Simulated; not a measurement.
# CH4F2OSi (SMILES C[Si](O)(F)F) at wB97X/cc-pVDZ

What is the vertical singlet–triplet gap of CH4F2OSi at wB97X/cc-pVDZ? 

The calculation is run with an electronic-structure code.

98 further runs of the same task are left out: 1 that didn't finish, 97 set aside as unsound or not needed. Runs told in other sessions of the task aren't counted.

**1. Starting point**

The species is CH4F2OSi (9 atoms), meant as a singlet with charge 0. As SMILES, `C[Si](O)(F)F`. The coordinates come from a PBE0-D4/def2-TZVP relaxation. This is one conformer, not always the lowest.

Bond lengths: C1–Si2 1.831 Å, Si2–O3 1.621 Å, Si2–F4 1.590 Å, Si2–F5 1.590 Å, C1–H6 1.092 Å, C1–H7 1.092 Å, C1–H8 1.092 Å, O3–H9 0.958 Å. Some angles: C1–Si2–O3 109.9°, C1–Si2–F4 111.2°, C1–Si2–F5 111.2°, O3–Si2–F4 110.0°, O3–Si2–F5 110.0°, F4–Si2–F5 104.6°, Si2–C1–H6 110.5°, Si2–C1–H7 110.5°, Si2–C1–H8 110.6°, Si2–O3–H9 119.7°.

**2. The energy at wB97X/cc-pVDZ**

in.yaml

```yaml
crystal:
  periodic: [false, false, false]
  atoms:
    - {symbol: C, position_ang: [-1.189400, 0.338900, -0.162200]}
    - {symbol: Si, position_ang: [0.580100, -0.130700, -0.192500]}
    - {symbol: O, position_ang: [1.083400, -0.479900, 1.308000]}
    - {symbol: F, position_ang: [0.827400, -1.374000, -1.151900]}
    - {symbol: F, position_ang: [1.471900, 1.032700, -0.807900]}
    - {symbol: H, position_ang: [-1.795500, -0.480100, 0.229600]}
    - {symbol: H, position_ang: [-1.342100, 1.213300, 0.473300]}
    - {symbol: H, position_ang: [-1.540100, 0.577500, -1.168100]}
    - {symbol: H, position_ang: [1.992700, -0.743900, 1.454700]}
basis:
  gaussian:
    orbitals: cc-pVDZ
hamiltonian:
  xc: {name: wB97X}
accuracy: high
output: {orbitals: {seedname: orbitals}}
```

Launch:

```bash
$ dft run in.yaml --threads 1 --pin off --max-ram 3480MiB --events-out events.jsonl --progress --plain --runs-dir runs
```

Output:

```text
Warning: RAYON_NUM_THREADS=1 ignored (pool sized by the plan → 1); use --threads N
Functional definition: wB97X
  name "wB97X"
  parameter omega = 0.3/bohr
  parameter cx = 0.157706
  parameter cx1 = 0.726479
  parameter cx2 = 1.04760
  parameter cx3 = -5.70635
  parameter cx4 = 13.2794
  parameter css1 = -4.33879
  parameter css2 = 18.2308
  parameter css3 = -31.7430
  parameter css4 = 17.2901
  parameter cos1 = 2.37031
  parameter cos2 = -11.3995
  parameter cos3 = 6.58405
  parameter cos4 = -3.78132
  exchange = spin_sum(e_x_unif_sr(omega)*poly(b97_u_x, 1 - cx, cx1, cx2, cx3, cx4)) + cx*exact_x_sr(omega)
      + exact_x_lr(omega)
  correlation = spin_sum(e_c_pw_same_spin*poly(b97_u_same, 1, css1, css2, css3, css4))
      + integral(e_c_pw_opposite_spin*poly(b97_u_opposite, 1, cos1, cos2, cos3, cos4))
2129 factors; integrals over basis functions are off by at most 3.5e-9 eV
363 factors; integrals over basis functions are off by at most 2.2e-9 eV
mean field evaluation 1: about -16457.7020 eV, gradient 5.8e1 eV
mean field evaluation 2: about -16458.9589 eV, gradient 5.4e1 eV
mean field evaluation 4: about -16463.4177 eV, gradient 1.2e0 eV
mean field evaluation 8: about -16463.5502 eV, gradient 1.4e-1 eV
mean field evaluation 16: about -16463.5502 eV, gradient 1.8e-5 eV
mean field -16463.55024847 eV, -605.0243122361 hartree, gradient 3.8e-8 eV, S^2 0.000000; 0 other end points of the search recorded, 0 dependent functions left out
reference -16463.55024552 eV, -605.0243121278 hartree; 25, 25 occupied and 69, 69 virtual orbitals, 2129 factors
Total energy: -16463.55024552 eV, -605.0243121278 hartree
```

Wall time 31 s (1 thread of Arm Neoverse V1, shared host); peak memory 0.56 GiB.

**3. The triplet at the same level**

input.yaml

```yaml
crystal:
  periodic: [false, false, false]
  atoms:
    - {symbol: C, position_ang: [-1.189400, 0.338900, -0.162200]}
    - {symbol: Si, position_ang: [0.580100, -0.130700, -0.192500]}
    - {symbol: O, position_ang: [1.083400, -0.479900, 1.308000]}
    - {symbol: F, position_ang: [0.827400, -1.374000, -1.151900]}
    - {symbol: F, position_ang: [1.471900, 1.032700, -0.807900]}
    - {symbol: H, position_ang: [-1.795500, -0.480100, 0.229600]}
    - {symbol: H, position_ang: [-1.342100, 1.213300, 0.473300]}
    - {symbol: H, position_ang: [-1.540100, 0.577500, -1.168100]}
    - {symbol: H, position_ang: [1.992700, -0.743900, 1.454700]}
basis:
  gaussian: {orbitals: cc-pVDZ}
magnetization: {spin_polarized: true, initial_magnetization: 2}
hamiltonian: {xc: {name: wB97X}}
accuracy: high
output: {orbitals: {seedname: orbitals}}
```

Launch:

```bash
$ dft run input.yaml --threads 1 --pin off --max-ram 3480MiB --events-out events.jsonl --progress --plain --runs-dir runs
```

Output:

```text
Warning: RAYON_NUM_THREADS=1 ignored (pool sized by the plan → 1); use --threads N
Functional definition: wB97X
  name "wB97X"
  parameter omega = 0.3/bohr
  parameter cx = 0.157706
  parameter cx1 = 0.726479
  parameter cx2 = 1.04760
  parameter cx3 = -5.70635
  parameter cx4 = 13.2794
  parameter css1 = -4.33879
  parameter css2 = 18.2308
  parameter css3 = -31.7430
  parameter css4 = 17.2901
  parameter cos1 = 2.37031
  parameter cos2 = -11.3995
  parameter cos3 = 6.58405
  parameter cos4 = -3.78132
  exchange = spin_sum(e_x_unif_sr(omega)*poly(b97_u_x, 1 - cx, cx1, cx2, cx3, cx4)) + cx*exact_x_sr(omega)
      + exact_x_lr(omega)
  correlation = spin_sum(e_c_pw_same_spin*poly(b97_u_same, 1, css1, css2, css3, css4))
      + integral(e_c_pw_opposite_spin*poly(b97_u_opposite, 1, cos1, cos2, cos3, cos4))
2129 factors; integrals over basis functions are off by at most 3.5e-9 eV
363 factors; integrals over basis functions are off by at most 2.2e-9 eV
mean field evaluation 1: about -16447.2674 eV, gradient 4.0e1 eV
mean field evaluation 2: about -16445.8596 eV, gradient 4.7e1 eV
mean field evaluation 4: about -16452.9632 eV, gradient 2.0e0 eV
mean field evaluation 8: about -16453.1663 eV, gradient 5.7e-1 eV
mean field evaluation 16: about -16453.2423 eV, gradient 8.9e-2 eV
mean field evaluation 32: about -16453.2447 eV, gradient 2.7e-3 eV
mean field evaluation 64: about -16453.2447 eV, gradient 1.4e-6 eV
mean field evaluation 96: about -16454.4295 eV, gradient 6.2e-2 eV
mean field -16454.42958440 eV, -604.6891340137 hartree, gradient 2.8e-8 eV, S^2 2.002860; 8 other end points of the search recorded, 0 dependent functions left out
reference -16454.42958237 eV, -604.6891339390 hartree; 26, 24 occupied and 68, 70 virtual orbitals, 2129 factors
Total energy: -16454.42958237 eV, -604.6891339390 hartree
```

Wall time 4.2 min (1 thread of Arm Neoverse V1, shared host); peak memory 0.95 GiB.

**4. What came out**

At wB97X/cc-pVDZ:

```
                                        quantity          value
                           singlet: total energy  -605.02431 Eh
                            singlet: HOMO energy      -12.26 eV
                            singlet: LUMO energy        3.61 eV
                          singlet: HOMO–LUMO gap       15.87 eV
                           triplet: total energy  -604.68913 Eh
     triplet: HOMO energy (highest over α and β)       -3.65 eV
                                   triplet: ⟨S²⟩          2.003
vertical energy of the triplet above the singlet       9.121 eV
```

What this shows: At this shape the triplet lies 9.12 eV (880 kJ/mol) above the singlet.
